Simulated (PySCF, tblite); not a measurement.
**C4H13BrSi2: geometry, infrared bands and NMR shifts**

What infrared bands and NMR shifts should C4H13BrSi2 (`C[SiH](C)C[SiH2]CBr`) show?

The runs use tblite 0.8.0 and PySCF 2.14.0, with density-fitted response routines of our own; the level of theory stands in each step. All values are computed, except where a source is named. Atoms are numbered from 0 throughout.

### 1 The starting structure

20 atoms, charge 0, multiplicity 1; geometry from: force field or distance geometry start.

Bonds of the start (Å): C0–Si1 1.87, Si1–C2 1.85, Si1–C3 1.87, C3–Si4 1.86, Si4–C5 1.84, C5–Br6 1.95, C0–H7 1.09, C0–H8 1.10, C0–H9 1.08, Si1–H10 1.48, C2–H11 1.10, C2–H12 1.09, C2–H13 1.09, C3–H14 1.10, C3–H15 1.09, Si4–H16 1.48, Si4–H17 1.49, C5–H18 1.08, C5–H19 1.10.

### 2 Relaxing the molecule with GFN2-xTB

The job: settings as JSON, then the geometry in Å.

```
{"job": {"kind": "relax", "xc": "GFN2-xTB", "basis": "xTB"}, "charge": 0, "multiplicity": 1}
C     -1.406300    -1.848900    -0.049300
Si    -0.893100    -0.087800    -0.398300
C     -2.375900     0.934800    -0.813200
C      0.001300     0.677600     1.051000
Si     1.695800    -0.065300     1.198400
C      2.842600     0.345000    -0.183700
Br     3.082600     2.279200    -0.329000
H     -1.977000    -2.244800    -0.887800
H     -2.045600    -1.900500     0.841900
H     -0.556500    -2.499800     0.118500
H      0.001000    -0.089600    -1.577600
H     -2.911700     0.519700    -1.681500
H     -2.098600     1.966600    -1.046700
H     -3.083800     0.970800     0.018500
H     -0.568100     0.498000     1.980800
H      0.062100     1.756800     0.945100
H      2.288600     0.392100     2.480800
H      1.587700    -1.546100     1.324600
H      2.496000     0.013400    -1.154100
H      3.853900    -0.060600    -0.011400
```

Run with:

```sh
OMP_NUM_THREADS=1 python probes_run.py task.json out
```

The driver reads the jobs from task.json and runs them one after another.

The log of the run:

```text
step      E/eV     max force
  0    -617.74543    2.226
  1    -617.85594    0.865
  2    -617.87669    0.386
  3    -617.89252    0.453
  4    -617.90920    0.378
  5    -617.92194    0.344
  6    -617.92982    0.201
  7    -617.93530    0.191
  8    -617.94005    0.201
  9    -617.94554    0.221
 10    -617.95036    0.136
 11    -617.95357    0.130
 12    -617.95603    0.162
 13    -617.95819    0.155
 14    -617.95977    0.116
 15    -617.96100    0.078
 16    -617.96234    0.126
 17    -617.96397    0.163
 18    -617.96558    0.128
 19    -617.96672    0.067
 20    -617.96741    0.060
 21    -617.96797    0.079
 22    -617.96854    0.078
 23    -617.96902    0.056
 24    -617.96940    0.053
 25    -617.96973    0.043
 26    -617.97004    0.049
 27    -617.97030    0.045
 28    -617.97049    0.044
 29    -617.97062    0.026
 30    -617.97072    0.023
 31    -617.97082    0.028
 32    -617.97094    0.044
 33    -617.97111    0.046
 34    -617.97127    0.038
 35    -617.97138    0.023
 36    -617.97146    0.021
 37    -617.97154    0.031
 38    -617.97168    0.038
 39    -617.97185    0.048
 40    -617.97201    0.038
 41    -617.97214    0.024
 42    -617.97226    0.033
 43    -617.97240    0.033
 44    -617.97253    0.036
 45    -617.97265    0.026
 46    -617.97277    0.021
 47    -617.97291    0.031
 48    -617.97308    0.041
 49    -617.97322    0.032
 50    -617.97330    0.021
 51    -617.97335    0.018
 52    -617.97340    0.020
 53    -617.97347    0.025
 54    -617.97355    0.020
 55    -617.97362    0.020
 56    -617.97369    0.024
 57    -617.97377    0.034
 58    -617.97388    0.033
 59    -617.97398    0.026
 60    -617.97406    0.025
 61    -617.97412    0.018
 62    -617.97417    0.022
 63    -617.97423    0.016
 64    -617.97428    0.015
 65    -617.97433    0.017
 66    -617.97438    0.022
 67    -617.97445    0.022
 68    -617.97452    0.022
 69    -617.97461    0.021
 70    -617.97471    0.027
 71    -617.97481    0.028
 72    -617.97488    0.016
 73    -617.97493    0.017
 74    -617.97498    0.017
 75    -617.97505    0.029
 76    -617.97515    0.037
 77    -617.97527    0.033
 78    -617.97538    0.025
 79    -617.97546    0.027
 80    -617.97556    0.026
 81    -617.97569    0.033
 82    -617.97585    0.035
 83    -617.97602    0.031
 84    -617.97619    0.026
 85    -617.97641    0.035
 86    -617.97670    0.042
 87    -617.97701    0.040
 88    -617.97724    0.049
 89    -617.97722    0.059
 90    -617.97753    0.031
 91    -617.97765    0.022
 92    -617.97784    0.018
 93    -617.97789    0.019
 94    -617.97801    0.023
 95    -617.97809    0.026
 96    -617.97831    0.028
 97    -617.97848    0.025
 98    -617.97863    0.034
 99    -617.97877    0.033
100    -617.97894    0.030
101    -617.97907    0.023
102    -617.97914    0.022
103    -617.97921    0.022
104    -617.97931    0.022
105    -617.97947    0.029
106    -617.97965    0.034
107    -617.97979    0.022
108    -617.97987    0.021
109    -617.97993    0.021
110    -617.98005    0.029
111    -617.98025    0.046
112    -617.98054    0.049
113    -617.98081    0.037
114    -617.98099    0.033
115    -617.98117    0.052
116    -617.98136    0.038
117    -617.98174    0.026
118    -617.98188    0.020
119    -617.98199    0.016
120    -617.98205    0.015
121    -617.98212    0.017
122    -617.98219    0.018
123    -617.98226    0.017
124    -617.98232    0.017
125    -617.98237    0.020
126    -617.98243    0.020
127    -617.98251    0.023
128    -617.98260    0.019
129    -617.98267    0.020
130    -617.98275    0.019
131    -617.98285    0.028
132    -617.98302    0.040
133    -617.98323    0.042
134    -617.98343    0.033
135    -617.98358    0.025
136    -617.98373    0.034
137    -617.98391    0.038
138    -617.98411    0.039
139    -617.98429    0.036
140    -617.98443    0.034
141    -617.98458    0.032
142    -617.98477    0.032
143    -617.98491    0.025
144    -617.98502    0.025
145    -617.98510    0.024
146    -617.98516    0.018
147    -617.98522    0.020
148    -617.98526    0.018
149    -617.98530    0.017
150    -617.98534    0.015
151    -617.98538    0.012
152    -617.98542    0.012
153    -617.98547    0.020
154    -617.98552    0.026
155    -617.98561    0.029
156    -617.98575    0.039
157    -617.98592    0.038
158    -617.98609    0.029
159    -617.98624    0.033
160    -617.98637    0.031
161    -617.98650    0.031
162    -617.98663    0.027
163    -617.98677    0.031
164    -617.98690    0.030
165    -617.98705    0.022
166    -617.98712    0.014
167    -617.98717    0.013
168    -617.98721    0.015
169    -617.98726    0.020
170    -617.98732    0.019
171    -617.98739    0.017
172    -617.98745    0.019
173    -617.98752    0.019
174    -617.98759    0.020
175    -617.98765    0.020
176    -617.98771    0.019
177    -617.98776    0.016
178    -617.98782    0.015
179    -617.98788    0.019
180    -617.98794    0.018
181    -617.98799    0.017
182    -617.98803    0.013
183    -617.98807    0.011
184    -617.98811    0.014
185    -617.98817    0.016
186    -617.98825    0.021
187    -617.98832    0.023
188    -617.98838    0.016
189    -617.98843    0.011
190    -617.98846    0.011
191    -617.98848    0.009
```

Along the way: (not every step is listed)

```tsv
step	energy from step 0 (eV)	largest force (eV/Å)
0	0.0000	2.2264
1	-0.1105	0.8645
2	-0.1313	0.3862
3	-0.1471	0.4535
4	-0.1638	0.3780
5	-0.1765	0.3436
6	-0.1844	0.2010
7	-0.1899	0.1907
8	-0.1946	0.2013
25	-0.2243	0.0427
42	-0.2268	0.0329
59	-0.2285	0.0263
76	-0.2297	0.0373
93	-0.2325	0.0188
110	-0.2346	0.0292
127	-0.2371	0.0234
144	-0.2396	0.0255
161	-0.2411	0.0305
178	-0.2424	0.0154
186	-0.2428	0.0211
187	-0.2429	0.0231
188	-0.2429	0.0159
189	-0.2430	0.0108
190	-0.2430	0.0108
191	-0.2430	0.0087
```

Distances of close pairs at the start and the end, largest changes first:

```tsv
bond	before (Å)	after (Å)	change (Å)
Si4–C5	1.842	1.911	+0.069
Si1–C2	1.848	1.901	+0.053
Si1–C3	1.867	1.916	+0.048
C3–Si4	1.856	1.892	+0.036
C0–Si1	1.867	1.902	+0.035
Si4–H17	1.490	1.468	-0.022
Si4–H16	1.485	1.468	-0.017
C5–H19	1.103	1.086	-0.017
```

The next job starts from the end point, and lists it.

### 3 Harmonic vibrations with GFN2-xTB

The job: settings as JSON, then the geometry in Å.

```
{"job": {"kind": "ir", "xc": "GFN2-xTB", "basis": "xTB"}, "charge": 0, "multiplicity": 1}
C     -1.067428    -1.756630    -0.354561
Si    -0.894334     0.130363    -0.520965
C     -2.614524     0.932902    -0.630891
C      0.011082     0.822093     1.018889
Si     1.659702     0.015072     1.477549
C      2.756476    -0.083288    -0.084255
Br     3.014162     1.707473    -0.809060
H     -1.590518    -2.179183    -1.206867
H     -1.627341    -2.024322     0.536906
H     -0.099408    -2.244293    -0.288621
H     -0.130835     0.451753    -1.739982
H     -3.149119     0.598012    -1.514386
H     -2.542961     2.014935    -0.683828
H     -3.224841     0.686263     0.233604
H     -0.650014     0.750080     1.882250
H      0.174913     1.888282     0.859341
H      2.402334     0.807407     2.464875
H      1.507880    -1.367520     1.947470
H      2.309114    -0.668918    -0.882372
H      3.750512    -0.469803     0.122180
```

The log of the run:

```text
mode    cm-1     km/mol
  1      27.6      0.20
  2      32.6      1.49
  3      83.8      0.86
  4      99.2      2.16
  5     110.6      0.19
  6     123.2      0.24
  7     134.7      0.49
  8     166.7      2.08
  9     186.5      2.94
 10     210.7      3.58
 11     247.4      5.10
 12     446.6     23.56
 13     521.1     18.28
 14     590.3     56.02
 15     606.4     10.53
 16     620.6     42.10
 17     643.8     45.49
 18     665.5     66.31
 19     689.4     28.80
 20     714.4    120.93
 21     734.0     56.57
 22     754.5     57.64
 23     757.9    165.57
 24     778.3    220.48
 25     795.9      6.43
 26     823.7     36.90
 27     832.7    231.11
 28     837.5    235.50
 29     858.9    278.01
 30    1020.2      6.27
 31    1088.2      8.40
 32    1138.8    110.69
 33    1179.2      6.68
 34    1375.0     22.04
 35    1377.4      9.05
 36    1431.5     17.30
 37    1447.4      4.87
 38    1485.3      0.23
 39    1488.6      0.28
 40    1489.9      0.12
 41    1493.2      0.60
 42    2170.9    305.74
 43    2227.1    448.77
 44    2241.4    190.51
 45    2975.8     45.60
 46    2985.8      9.59
 47    3014.8      7.94
 48    3017.1     18.81
 49    3031.9     12.13
 50    3037.6     51.23
 51    3039.9     26.37
 52    3043.2     12.52
 53    3046.7     11.80
 54    3047.9     49.41
```

Which atoms move in the most intense modes:

```tsv
cm⁻¹	km/mol	atoms
758	165.6	H16 14 %, Si4 10 %
778	220.5	H17 43 %, H16 42 %
833	231.1	H9 22 %, Si1 20 %, H12 15 %
838	235.5	H13 22 %, H8 14 %, H12 11 %
859	278.0	Si1 19 %, H11 18 %, H7 16 %
2171	305.7	H10 97 %
2227	448.8	H17 71 %, H16 25 %
2241	190.5	H16 72 %, H17 26 %
```

### 4 NMR shieldings: PBE0/pcSseg-1

Settings changed since step 3:

```diff
@@ -1,2 +1,2 @@
-{"job": {"kind": "ir", "xc": "GFN2-xTB", "basis": "xTB"}, "charge": 0, "multiplicity": 1}
+{"job": {"kind": "nmr", "xc": "PBE0", "basis": "pcSseg-1"}, "charge": 0, "multiplicity": 1}
 C     -1.067428    -1.756630    -0.354561
```

Method: GIAO PBE0/pcSseg-1 NMR shielding, non-relativistic, gas phase.

The log of the run:

```text
coarse grid: 73016 points
cycle   1  E = -3312.2928167238  dE = -1.025e+00  |g| = 8.479e-01  |ddm| = 3.934e+00
cycle   2  E = -3312.2819770395  dE =  1.084e-02  |g| = 6.481e-01  |ddm| = 8.869e-01
cycle   3  E = -3312.3638572323  dE = -8.188e-02  |g| = 1.463e-01  |ddm| = 6.116e-01
cycle   4  E = -3312.3693459290  dE = -5.489e-03  |g| = 2.746e-02  |ddm| = 1.532e-01
cycle   5  E = -3312.3694907095  dE = -1.448e-04  |g| = 8.203e-03  |ddm| = 3.133e-02
cycle   6  E = -3312.3695080878  dE = -1.738e-05  |g| = 1.373e-03  |ddm| = 8.011e-03
cycle   7  E = -3312.3695084451  dE = -3.573e-07  |g| = 4.764e-04  |ddm| = 1.742e-03
final grid: 151600 points
cycle   8  E = -3312.3695790467  dE = -3.500e-08  |g| = 7.075e-04  |ddm| = 2.162e-03
cycle   9  E = -3312.3695789011  dE =  1.456e-07  |g| = 1.048e-03  |ddm| = 1.534e-03
cycle  10  E = -3312.3695791634  dE = -2.623e-07  |g| = 5.290e-05  |ddm| = 9.087e-04
cycle  11  E = -3312.3695791641  dE = -6.935e-10  |g| = 6.580e-06  |ddm| = 6.271e-05
converged SCF energy = -3312.3695791641

GIAO shielding tensors (ppm)
atom      isotropic    diamagn.    paramagn.     s11        s22        s33       span
  0 C      189.742     255.260     -65.518    187.492    189.933    191.799      4.307
  1 Si     370.593     881.328    -510.735    336.923    384.675    390.180     53.257
  2 C      187.874     253.148     -65.274    182.935    186.494    194.192     11.256
  3 C      193.950     259.282     -65.332    185.498    196.071    200.280     14.782
  4 Si     388.908     879.802    -490.893    353.100    391.779    421.846     68.746
  5 C      163.851     252.355     -88.503    143.504    152.717    195.332     51.827
  6 Br    2458.937    3123.204    -664.267   2106.620   2234.119   3036.073    929.452
  7 H       31.605      30.623       0.982     27.008     28.256     39.551     12.543
  8 H       31.734      31.935      -0.201     27.924     28.998     38.281     10.358
  9 H       31.625      33.079      -1.454     26.103     31.123     37.650     11.547
 10 H       27.031      31.160      -4.129     22.762     27.537     30.795      8.034
 11 H       31.533      29.523       2.010     26.753     28.417     39.429     12.675
 12 H       31.500      30.478       1.022     26.575     29.476     38.449     11.875
 13 H       31.651      30.684       0.967     27.462     29.453     38.038     10.576
 14 H       32.130      33.021      -0.891     26.599     29.929     39.862     13.264
 15 H       31.192      32.458      -1.266     26.009     30.104     37.463     11.454
 16 H       27.363      28.776      -1.412     23.138     25.440     33.512     10.374
 17 H       27.257      29.896      -2.639     23.633     25.501     32.637      9.004
 18 H       29.044      32.054      -3.010     24.411     26.342     36.379     11.968
 19 H       28.974      28.579       0.395     21.365     27.657     37.900     16.535
```

Run time: 58 s. Hardware: 1 thread of Arm Neoverse V1, shared host; peak memory 0.99 GiB.

Shifts follow as δ = σ(reference) − σ, with reference shieldings (ppm) from runs at the same level and on the same kind of geometry: 1H TMS 31.72, 13C TMS 186.9, 29Si TMS 349.2, 79Br HBr 2622. The references are single molecules in the gas phase. Atoms listed in one row are averaged.

```tsv
atoms	environment	σ (ppm)	δ (ppm)	δ scaled to CDCl3
C5	sp3 CH2 bonded to Br and Si	163.9	23.1	5.8
C0, C2	methyl carbon bonded to Si	188.8	-1.9	-3.8
C3	sp3 CH2 bonded to 2 Si	193.9	-7.0	-8.8
H10	hydrogen on a silicon bonded to 3 C	27.03	4.69	–
H16, H17	hydrogen on a silicon bonded to 2 C	27.31	4.41	–
H18, H19	hydrogen on an sp3 CH2 bonded to Br and Si	29.01	2.71	2.66
H7, H8, H9, H11, H12, H13	hydrogen on a methyl carbon bonded to Si	31.61	0.11	0.21
H14, H15	hydrogen on an sp3 CH2 bonded to 2 Si	31.66	0.06	0.16
Si1	silicon bonded to 3 C, H	370.6	-21.4	–
Si4	silicon bonded to 2 C, 2 H	388.9	-39.8	–
Br6	bromine bonded to C	2459	163	–
```

The scaled column applies a straight-line fit of computed shieldings to shifts measured in CDCl3, with any fitted terms for Cl, Br or S neighbours (root-mean-square error 0.16 ppm for H, 1.9 ppm for C).

Charges from the same density, by scheme (e):

```tsv
atoms	Mulliken	IAO	Hirshfeld	ESP fit
C0, C2	-0.62	-0.72	-0.22	-0.79
Si1	0.77	0.92	0.38	1.00
C3	-0.86	-0.83	-0.25	-0.81
Si4	0.68	0.77	0.33	0.64
C5	-0.50	-0.58	-0.14	-0.73
Br6	-0.19	-0.06	-0.04	-0.07
```

Mayer bond orders: C0–Si1 0.95, Si1–C2 0.97, Si1–C3 0.88, C3–Si4 0.94, Si4–C5 0.83, C5–Br6 0.99.

The fields below are evaluated on a grid from the run's orbitals.

Frontier orbitals at PBE0/pcSseg-1, with the share of their density that lies nearest to each atom:

```tsv
orbital	energy (eV)	lies on
HOMO	-7.57	Br6 73 %; C5 10 %
LUMO	-0.15	Br6 37 %; C5 23 %; H17, H18, H19 about 8 % each
```

ELF in a plane through or near 6 of the atoms.

Ten even steps from '0' (0.00) to '9' (1.00):
```
0000000000000000000000000000
0000000000000000000000000000
0000000000000000000000000000
0000000110000000000110000000
0000012442000200006984000000
0000035664102730029998200000
0000135664102620018997100000
0000012321001222247775210000
0000001353101341069149850000
0000245567300316719689971000
0005999627400104605368840000
0006999746400034452013300000
0001898324200047863000000000
0000010000002885699710000000
0000000000006996899940000000
0000000000005973699920000000
0000000000000320278400000000
0000000000000000000000000000
0000000000000000000000000000
0000000000000000000000000000
```
The map spans 12.5 Å across and 9.9 Å up, centred on the molecule. Atoms in the plane (x, y in Å): Si1 (1.0, 0.0), C2 (2.7, 0.8), C5 (-2.6, -0.2), H7 (1.8, -2.3), H12 (2.7, 1.9), H19 (-3.7, -0.5).

On the surface of density 0.002 e/bohr³ the electrostatic potential runs from -0.75 V near Br6 to 0.99 V near H19.

### 5 Outcome

```
                                                               quantity                             value
                              strongest single infrared mode (GFN2-xTB)             2227 cm⁻¹, 449 km/mol
                                           zero-point energy (GFN2-xTB)                     95.8 kcal/mol
13C shifts against TMS (PBE0/pcSseg-1, means over atoms taken as alike)              23.1, -1.9, -7.0 ppm
 1H shifts against TMS (PBE0/pcSseg-1, means over atoms taken as alike)  4.69, 4.41, 2.71, 0.11, 0.06 ppm
                                29Si shifts against TMS (PBE0/pcSseg-1)                  -21.4, -39.8 ppm
                                79Br shifts against HBr (PBE0/pcSseg-1)                           163 ppm
                                  surface potential, least and greatest                -0.75 V and 0.99 V
```

What this shows: Over 191 steps the energy fell by 0.243 eV; of the close pairs, Si4–C5 changed most, 1.842 to 1.911 Å. All 54 modes are real, so the xTB geometry is a minimum. The strongest single mode, at 2227 cm⁻¹, moves mainly H17. Unscaled tight-binding wavenumbers are off by several per cent, some by more. Its intensities can rank the bands wrongly. C5 stands next to heavy halogen, whose spin-orbit shielding this run leaves out, so the computed shift lies too far downfield, most of all for carbon beside Br or I. At PBE0/pcSseg-1: Shielding is most anisotropic at Br6 (span 929 ppm, paramagnetic term -664 ppm). Spin-orbit coupling is left out, which matters for shieldings and couplings at and beside the heavy atoms.
